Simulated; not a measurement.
# Co3Si4Ru: what a guessed cell relaxes into, part 4 of 4

Where does this trial cell of Co3Si4Ru go when cell and atoms are let free?

DFT PBE, scalar-relativistic, plane waves, PAW. Earlier steps stand in the parts before.

### 5 Changed: basis.precision f64, eigensolver.kind davidson

Input file input.yaml:

```yaml
crystal:
  lattice:
    - [4.021013962, 0.0, 0.0]
    - [0.0, 4.021013962, 0.0]
    - [0.0, 0.0, 5.6207385003]
  atoms:
    - { symbol: Co, position: [0.0, 0.0, 0.0], spin: 0.57 }
    - { symbol: Co, position: [0.5, 0.5, 0.0], spin: 0.57 }
    - { symbol: Co, position: [0.5, 0.5, 0.5], spin: 0.57 }
    - { symbol: Si, position: [0.0, 0.5, 0.2390147957] }
    - { symbol: Si, position: [0.0, 0.5, 0.7609852043] }
    - { symbol: Si, position: [0.5, 0.0, 0.2390147957] }
    - { symbol: Si, position: [0.5, 0.0, 0.7609852043] }
    - { symbol: Ru, position: [0.0, 0.0, 0.5], spin: 0.22 }
basis:
  ecutwfc: 420
  precision: f64
kpoints:
  mp_grid: { grid: [10, 10, 8] }
hamiltonian:
  xc: pbe
scf:
  occupations: { method: gaussian, width: 0.1 }
  eigensolver: { kind: davidson }
output:
  forces: true
  eigenvalues: true
  stress: true
magnetization:
  spin_polarized: true
```

Command:

```console
$ dft run input.yaml --threads 1 --pin off --max-ram 2560MiB --backend cpu --events-out ev --progress --plain --runs-dir out
```

Log:

```text
Warning: RAYON_NUM_THREADS=1 ignored (pool sized by the plan → 1); use --threads N
Engine: dft, aarch64-unknown-linux-gnu
Pseudopotentials: kind: paw
Pseudopotential: Co, paw, valence charge 17, recommended cutoff 420 eV (normal), Co.paw
Pseudopotential: Si, paw, valence charge 4, recommended cutoff 420 eV (normal), Si.paw
Pseudopotential: Ru, paw, valence charge 16, recommended cutoff 420 eV (normal), Ru.paw
Functional definition: PBE
  parameter kappa = 0.804
  parameter beta = 0.06672455060314922
  exchange = pbe_x(kappa = kappa, mu = beta*pi^2/3)
  correlation = pbe_c(beta = beta)
Crystal: 8 atoms, lattice volume = 90.879 Å³
Basis set: ecut = 420 eV, 1787 PW (Γ), exchange–correlation on 54×54×80 points (8 copies of the dense FFT grid, shifted against one another)
Bands: 51, of which v1, the nominal top of the filled ones, is band 42 counted from 1 (41 counted from 0)
Symmetry: 16 space group operations
Space group: P4/mmm (ITA 123), of the structure as read, at distance tolerance 4.5e-5 Å
Magnetic group: BNS 123.339 (UNI 999), of the structure as read, at distance tolerance 4.5e-5 Å
k-points: 105 of 800
Non-local potential: Co, projectors of the file, l = 0: 3, l = 1: 2, l = 2: 3, l = 3: 1
Non-local potential: Si, projectors of the file, l = 0: 2, l = 1: 2, l = 2: 2
Non-local potential: Ru, projectors of the file, l = 0: 3, l = 1: 2, l = 2: 2, l = 3: 1
PAW form: soft (Blöchl's): semilocal exchange-correlation on the pseudo side does not see the compensation charge
PAW one-centre angular grid: Co, 590 points (default); XC on 64 Gauss nodes
PAW one-centre angular grid: Si, 110 points (default); XC on 64 Gauss nodes
PAW one-centre angular grid: Ru, 590 points (default); XC on 64 Gauss nodes
Initial density: superposition of atomic densities (chi_scale 0.1, normalization cell)
Starting moments: Σ|m| = 1.93 μB on 4 of 8 sites
Initial wavefunctions: pseudopotential atomic-orbital guess
Functional: x = pbe(κ = 0.804, μ = 0.2195149727645171), c = pbe(β = 0.06672455060314922)
iter 1 solved again at ethr=8.33e-3 eV; its pass at ethr=1.00e-1 eV (dr2=6.92e0 eV) is discarded
SCF iter   1: F=—  HF=-23800.674613 eV  |F-HF|=—  |Δ(HF+E_count)|=         —  Δρ=6.40e-2 (↑4.31e-2 ↓6.40e-2)  dr2=6.91e0  dr2_m=8.06e-1  M=2.147 μB ∫|m|=2.270 μB  β_m=0.30  ethr=8.33e-3  ⟨swp⟩=2.6  Hψ=52832  notcnv=0
Mixer restart at iter 1: flushing history
preconditioner: auto → Kerker (q_TF=auto, 2.687 Å⁻¹)  [metal: Δε(μ)=0.004 eV  Ē_g=6.734 eV  σ=0.100 eV  W_gap=0.02  n_scr=28 (ndim 8)  ℏωp=27.8 eV  f_vac=0.000  D(μ)=5.52/eV (n_scr^D=48)]
spin=Collinear: Kerker preconditioning applied to the charge; magnetization (m = ρ↑ − ρ↓) channel mixes plain (no charge-response kernel on spin).
SCF iter   2: F=—  HF=-23798.962899 eV  |F-HF|=—  |Δ(HF+E_count)|=    1.71e0  Δρ=2.82e-2 (↑2.82e-2 ↓2.41e-2)  dr2=2.65e0  dr2_m=1.61e-1  M=1.996 μB ∫|m|=2.125 μB  β_m=0.38  ethr=8.32e-3  ⟨swp⟩=2.7  Hψ=21591  notcnv=0  defer=3
SCF iter   3: F=—  HF=-23801.122823 eV  |F-HF|=—  |Δ(HF+E_count)|=    2.16e0  Δρ=1.75e-2 (↑1.66e-2 ↓1.75e-2)  dr2=1.53e0  dr2_m=1.30e-2  M=1.857 μB ∫|m|=1.984 μB  β_m=0.63  ethr=3.20e-3  ⟨swp⟩=4.0  Hψ=25009  notcnv=0  defer=13
SCF iter   4: F=—  HF=-23803.275178 eV  |F-HF|=—  |Δ(HF+E_count)|=    2.15e0  Δρ=2.54e-2 (↑1.58e-2 ↓2.54e-2)  dr2=1.48e0  dr2_m=6.24e-2  M=1.656 μB ∫|m|=1.795 μB  β_m=0.77  ethr=1.84e-3  ⟨swp⟩=3.6  Hψ=23033  notcnv=0  defer=13
SCF iter   5: F=—  HF=-23803.644296 eV  |F-HF|=—  |Δ(HF+E_count)|=   3.69e-1  Δρ=1.34e-2 (↑9.94e-3 ↓1.34e-2)  dr2=2.47e-1  dr2_m=9.44e-3  M=1.662 μB ∫|m|=1.793 μB  β_m=0.88  ethr=1.78e-3  ⟨swp⟩=4.5  Hψ=30521  notcnv=0  defer=1
SCF iter   6: F=—  HF=-23803.666315 eV  |F-HF|=—  |Δ(HF+E_count)|=   2.20e-2  Δρ=1.04e-2 (↑9.32e-3 ↓1.04e-2)  dr2=1.90e-1  dr2_m=5.80e-3  M=1.730 μB ∫|m|=1.869 μB  β_m=0.79  ethr=2.98e-4  ⟨swp⟩=4.2  Hψ=27620  notcnv=0  defer=3
SCF iter   7: F=—  HF=-23803.651441 eV  |F-HF|=—  |Δ(HF+E_count)|=   1.49e-2  Δρ=6.58e-3 (↑4.72e-3 ↓6.58e-3)  dr2=8.19e-2  dr2_m=1.58e-3  M=1.716 μB ∫|m|=1.863 μB  β_m=0.68  ethr=2.29e-4  ⟨swp⟩=4.2  Hψ=28586  notcnv=0  defer=3
SCF iter   8: F=—  HF=-23803.650719 eV  |F-HF|=—  |Δ(HF+E_count)|=   7.21e-4  Δρ=2.59e-3 (↑2.59e-3 ↓2.06e-3)  dr2=1.32e-2  dr2_m=1.34e-4  M=1.741 μB ∫|m|=1.887 μB  β_m=0.84  ethr=9.86e-5  ⟨swp⟩=2.6  Hψ=20457  notcnv=0  defer=1
SCF iter   9: F=—  HF=-23803.652315 eV  |F-HF|=—  |Δ(HF+E_count)|=   1.60e-3  Δρ=2.25e-3 (↑5.61e-4 ↓2.25e-3)  dr2=4.19e-3  dr2_m=9.59e-4  M=1.775 μB ∫|m|=1.923 μB  β_m=0.92  ethr=1.59e-5  ⟨swp⟩=4.0  Hψ=24824  notcnv=0
SCF iter  10: F=—  HF=-23803.652757 eV  |F-HF|=—  |Δ(HF+E_count)|=   4.41e-4  Δρ=1.88e-3 (↑1.59e-3 ↓1.88e-3)  dr2=7.61e-3  dr2_m=4.39e-5  M=1.782 μB ∫|m|=1.938 μB  β_m=0.73  ethr=5.05e-6  ⟨swp⟩=4.5  Hψ=26398  notcnv=0
SCF iter  11: F=—  HF=-23803.652409 eV  |F-HF|=—  |Δ(HF+E_count)|=   3.47e-4  Δρ=1.03e-3 (↑1.03e-3 ↓9.81e-4)  dr2=2.50e-3  dr2_m=2.83e-5  M=1.792 μB ∫|m|=1.949 μB  β_m=0.64  ethr=5.05e-6  ⟨swp⟩=3.7  Hψ=22496  notcnv=0
iter 12 solved again at ethr=7.33e-8 eV; its pass at ethr=3.01e-6 eV (dr2=6.08e-5 eV) is discarded
SCF iter  12: F=—  HF=-23803.652100 eV  |F-HF|=—  |Δ(HF+E_count)|=   3.09e-4  Δρ=1.61e-4 (↑1.61e-4 ↓1.60e-4)  dr2=6.55e-5  dr2_m=4.77e-6  M=1.794 μB ∫|m|=1.951 μB  β_m=0.69  ethr=7.33e-8  ⟨swp⟩=4.1  Hψ=44615  notcnv=0
SCF iter  13: F=—  HF=-23803.652090 eV  |F-HF|=—  |Δ(HF+E_count)|=   1.03e-5  Δρ=1.38e-4 (↑8.13e-5 ↓1.38e-4)  dr2=3.10e-5  dr2_m=1.22e-6  M=1.795 μB ∫|m|=1.952 μB  β_m=0.85  ethr=7.33e-8  ⟨swp⟩=4.0  Hψ=25094  notcnv=0
SCF iter  14: F=—  HF=-23803.652089 eV  |F-HF|=—  |Δ(HF+E_count)|=   7.39e-7  Δρ=6.17e-5 (↑3.89e-5 ↓6.17e-5)  dr2=7.75e-6  dr2_m=4.76e-7  M=1.796 μB ∫|m|=1.953 μB  β_m=0.82  ethr=3.73e-8  ⟨swp⟩=2.3  Hψ=19657  notcnv=0
SCF iter  15: F=—  HF=-23803.652089 eV  |F-HF|=—  |Δ(HF+E_count)|=   4.22e-7  Δρ=4.29e-5 (↑3.65e-5 ↓4.29e-5)  dr2=4.05e-6  dr2_m=7.74e-8  M=1.796 μB ∫|m|=1.952 μB  β_m=0.78  ethr=9.34e-9  ⟨swp⟩=3.9  Hψ=23586  notcnv=0
SCF iter  16: F=—  HF=-23803.652088 eV  |F-HF|=—  |Δ(HF+E_count)|=   2.79e-7  Δρ=2.59e-5 (↑2.54e-5 ↓2.59e-5)  dr2=1.28e-6  dr2_m=3.96e-8  M=1.796 μB ∫|m|=1.953 μB  β_m=0.67  ethr=4.88e-9  ⟨swp⟩=4.1  Hψ=24005  notcnv=0
SCF iter  17: F=—  HF=-23803.652088 eV  |F-HF|=—  |Δ(HF+E_count)|=   4.32e-8  Δρ=1.13e-5 (↑1.13e-5 ↓8.12e-6)  dr2=2.02e-7  dr2_m=7.82e-9  M=1.796 μB ∫|m|=1.953 μB  β_m=0.83  ethr=1.54e-9  ⟨swp⟩=3.1  Hψ=20747  notcnv=0
SCF iter  18: F=—  HF=-23803.652088 eV  |F-HF|=—  |Δ(HF+E_count)|=   1.42e-8  Δρ=2.97e-6 (↑2.44e-6 ↓2.97e-6)  dr2=7.49e-9  dr2_m=4.22e-9  M=1.796 μB ∫|m|=1.953 μB  β_m=0.92  ethr=2.43e-10  ⟨swp⟩=4.1  Hψ=23984  notcnv=0
SCF iter  19: F=—  HF=-23803.652088 eV  |F-HF|=—  |Δ(HF+E_count)|=   7.21e-9  Δρ=8.79e-6 (↑3.51e-6 ↓8.79e-6)  dr2=1.24e-7  dr2_m=8.35e-9  M=1.796 μB ∫|m|=1.953 μB  β_m=0.92  ethr=9.03e-12  ⟨swp⟩=4.1  Hψ=26121  notcnv=0  defer=1
iter 20 met the thresholds in force, and the SCF goes on: an eigenvalue changes by 0.90 meV, over its tolerance of 0.50 meV (output.eigenvalues, Limitations)
SCF iter  20: F=-23803.652088 eV  HF=-23803.652088 eV  |F-HF|=5.81e-8  |Δ(HF+E_count)|=   1.03e-9  Δρ=5.65e-6 (↑3.25e-6 ↓5.65e-6)  dr2=5.84e-8  dr2_m=1.48e-9  M=1.796 μB ∫|m|=1.953 μB  β_m=0.81  ethr=9.03e-12  ⟨swp⟩=3.6  Hψ=21739  notcnv=0  defer=1
SCF iter  21: F=-23803.652088 eV  HF=-23803.652088 eV  |F-HF|=2.06e-9  |Δ(HF+E_count)|=   4.43e-9  Δρ=1.06e-6 (↑7.27e-7 ↓1.06e-6)  dr2=2.36e-9  dr2_m=2.94e-11  M=1.796 μB ∫|m|=1.953 μB  ethr=9.03e-12  ⟨swp⟩=4.1  Hψ=24318  notcnv=0
SCF 1 converged in 21 iterations: F = -23803.652088 eV  dr2 = 2.36e-9
  Residual-converged pass: ⟨swp⟩=2.0  Hψ=13301  notcnv=0  max |occ|·‖R‖ = 6.6e-6 eV (tolerance 6.7e-6 eV)  dr2=2.37e-9  dr2_m=2.99e-11  dr2_onsite=5.24e-10  max |Δocc| = 6.4e-10
the search or the solves at the SCF's close seem to have found levels that the self-consistency loop had missed (the run counts 5). By its estimate they hold under 1e-12 electrons; where the run keeps them, the occupations were computed again with them
SCF converged after 21 iterations
an eigenvalue changed by more than its tolerance at an iteration that met the thresholds in force, so the SCF went on 1 time: the last check found none over its tolerance
Magnetization: 1.7964 μB (42.3982 up, 40.6018 down)
Absolute magnetization: 1.9536 μB (∫|ρ↑−ρ↓|, with the PAW one-centre terms)
Spin contamination: 0.0387 ħ² per cell (⟨S²⟩ above its minimum at these occupations)
Per-site moments (μB) at R_I (Å): [(0.4614599887024351, 0.9974458510216813), (0.5658023591488289, 0.9974458510216813), (0.6037921278921448, 1.0266213225462464), (0.0035987878589507716, 0.9974458510216813), (0.003598787858950753, 0.9974458510216813), (0.0035987878589506207, 0.9974458510216813), (0.003598787858950645, 0.9974458510216813), (0.1951808215677709, 1.0266213225462464)]
Free energy (F): -23803.652088 eV
Harris-Foulkes:  -23803.652088 eV  (|F-HF|=2.06e-9)
Internal energy: -23803.620726 eV  (E = F + TS)
E sigma→0 (E₀):  -23803.636407 eV
Entropy (-TS):   -0.031362 eV (-3.920 meV/atom)
Fermi energy:    17.742398 eV
--- Per-component energies (eV) ---
  E_band       = -772.756073
  E_kinetic    = 2068.411111
  E_local      = -12263.187297  (includes V_loc(G=0)·N_el)
  E_nonlocal   = 1812.961931
  E_hartree    = 5189.364145
  E_xc         = -899.333811
  E_vxc        = -1057.105160  (∫ρ·V_xc dr)
  E_paw        = -10065.328486  (= ΣΔE_a)
  E_vpaw       = -1712.562850  (= ΣTr[D̂ρ^β])
  E_aug_tail   = 0.000038  (compensation charges beyond the density's cutoff)
  E_ewald      = -9646.508359
  E_smearing   = -0.031362  (= −TS)
  E_closure    = 0.000000  (closes the sum)
  Σ components = -23803.652088   (vs F -23803.652088, Δ=0.00e0)
--- Forces (eV/Å), atoms counted from 1 ---
  atom   1  Co    -0.00000000     0.00000000     0.00000000
  atom   2  Co     0.00000000    -0.00000000    -0.00000000
  atom   3  Co     0.00000000    -0.00000000    -0.00000000
  atom   4  Si    -0.00000000     0.00000000     0.00341032
  atom   5  Si     0.00000000     0.00000000    -0.00341032
  atom   6  Si    -0.00000000     0.00000000     0.00341032
  atom   7  Si     0.00000000     0.00000000    -0.00341032
  atom   8  Ru     0.00000000     0.00000000     0.00000000
  max |Σ_I F_I| component: 3.47e-18 eV/Å
--- Stress (GPa, compression-positive) ---
        0.003463       0.000000      -0.000000
        0.000000       0.003463      -0.000000
       -0.000000      -0.000000       0.036596
  P = ⅓ Tr σ = 0.0145 GPa (0.145 kbar)
--- Band table (eV; the first three rows and the last of 210) ---
  k-point 0 ↑: bands = ["-77.8197", "-77.7569", "-77.7203", "-55.3019", "-41.1597", "-41.1128", "-41.1128", "-41.0873", "-41.0873", "-41.0794", "-41.0367", "-41.0367", "-41.0193", "-25.4377", "-25.3796", "-25.3796", "3.8393", "7.7767", "8.9648", "9.1215", "11.4370", "11.4370", "11.4727", "12.6800", "12.6800", "13.0611", "13.3339", "13.8062", "14.3000", "14.8284", "14.8284", "15.4548", "15.4548", "15.4615", "16.1586", "16.3103", "16.3103", "16.5361", "16.6588", "16.7836", "17.2805", "17.5209", "19.2809", "19.2938", "19.2938", "19.3278", "19.9436", "20.4667", "20.4667", "20.8855", "21.7933"]
  k-point 1 ↑: bands = ["-77.8197", "-77.7569", "-77.7203", "-55.3019", "-41.1591", "-41.1127", "-41.1127", "-41.0873", "-41.0873", "-41.0794", "-41.0367", "-41.0367", "-41.0200", "-25.4378", "-25.3796", "-25.3796", "3.9141", "7.2653", "9.0245", "9.6939", "11.2921", "11.4518", "11.4518", "12.6376", "12.6376", "13.1004", "13.3566", "13.8416", "14.2694", "14.8758", "14.8758", "15.5568", "15.5568", "15.7199", "16.1615", "16.2248", "16.2248", "16.5348", "16.6287", "16.6590", "17.2790", "17.4169", "19.0083", "19.0083", "19.2462", "19.2559", "20.0650", "20.4931", "20.5103", "20.5103", "22.1331"]
  k-point 2 ↑: bands = ["-77.8196", "-77.7569", "-77.7203", "-55.3019", "-41.1575", "-41.1127", "-41.1127", "-41.0874", "-41.0874", "-41.0793", "-41.0367", "-41.0367", "-41.0215", "-25.4381", "-25.3796", "-25.3796", "4.1355", "6.4711", "9.2013", "10.6530", "10.8663", "11.4906", "11.4906", "12.5371", "12.5371", "13.1347", "13.4186", "13.9944", "14.1885", "15.0058", "15.0058", "15.8489", "15.8489", "16.0064", "16.0064", "16.1558", "16.1684", "16.3412", "16.5537", "16.6593", "17.2756", "17.2862", "18.3572", "18.3572", "19.1025", "19.1202", "19.5736", "20.3826", "20.8570", "20.8570", "21.9161"]
  k-point 104 ↓: bands = ["-77.2049", "-77.0885", "-77.0560", "-55.1418", "-40.5467", "-40.5424", "-40.5424", "-40.4289", "-40.4076", "-40.4076", "-40.4001", "-40.4001", "-40.3635", "-25.2660", "-25.2221", "-25.2221", "7.7881", "7.7881", "8.6784", "8.6784", "10.0699", "10.1923", "10.3245", "10.7486", "13.5430", "13.5430", "14.5009", "14.5236", "14.5236", "14.8204", "14.9493", "15.2462", "15.2702", "15.2869", "15.4012", "15.6675", "16.1300", "16.1300", "16.2196", "16.2196", "17.6257", "17.6514", "18.1329", "18.3139", "20.9219", "20.9219", "21.7220", "21.7220", "22.1337", "22.6455", "22.8821"]
```

Wall time 3.4 min (1 thread of Arm Neoverse V2, shared host); peak memory 0.79 GiB.

```
    run     ending  energy change  pressure (GPa)  gap (eV)  abs. moment (μB)  force (eV/Å)  cycles     time
 step 4  converged              0             0.0      0.00              1.95          0.00       -  7.1 min
variant  converged   0.0 meV/atom             0.0      0.00              1.95          0.00      21  3.4 min
```

Same state: the changed arithmetic precision and solver leaves the energy within 0.5 meV/atom.

### 6 What came out

What follows sums up all 4 parts. Changes of volume or cell count from the first structure of part 1.

| quantity | value |
| --- | --- |
| symmetry at the end (tolerance 0.05 Å) | space group P4/mmm (No. 123) |
| conventional cell | a = 4.021 Å, b = 4.021 Å, c = 5.621 Å, α = 90.00°, β = 90.00°, γ = 90.00° |
| volume | 11.36 Å³/atom |
| energy over the elements | -0.41 eV/atom |
| gap on the mesh | none (metal) |
| total moment | 1.80 μB/cell |

In words: The space group P4/mmm (No. 123) is kept, and the volume per atom shrinks by 13.9 % from the first guess. A negative formation energy is needed for stability but isn't enough; other structures and compounds were not set against it here. No finished test with a distortion of lower symmetry is shown, so the end may be a saddle point. Other magnetic orders were not searched.
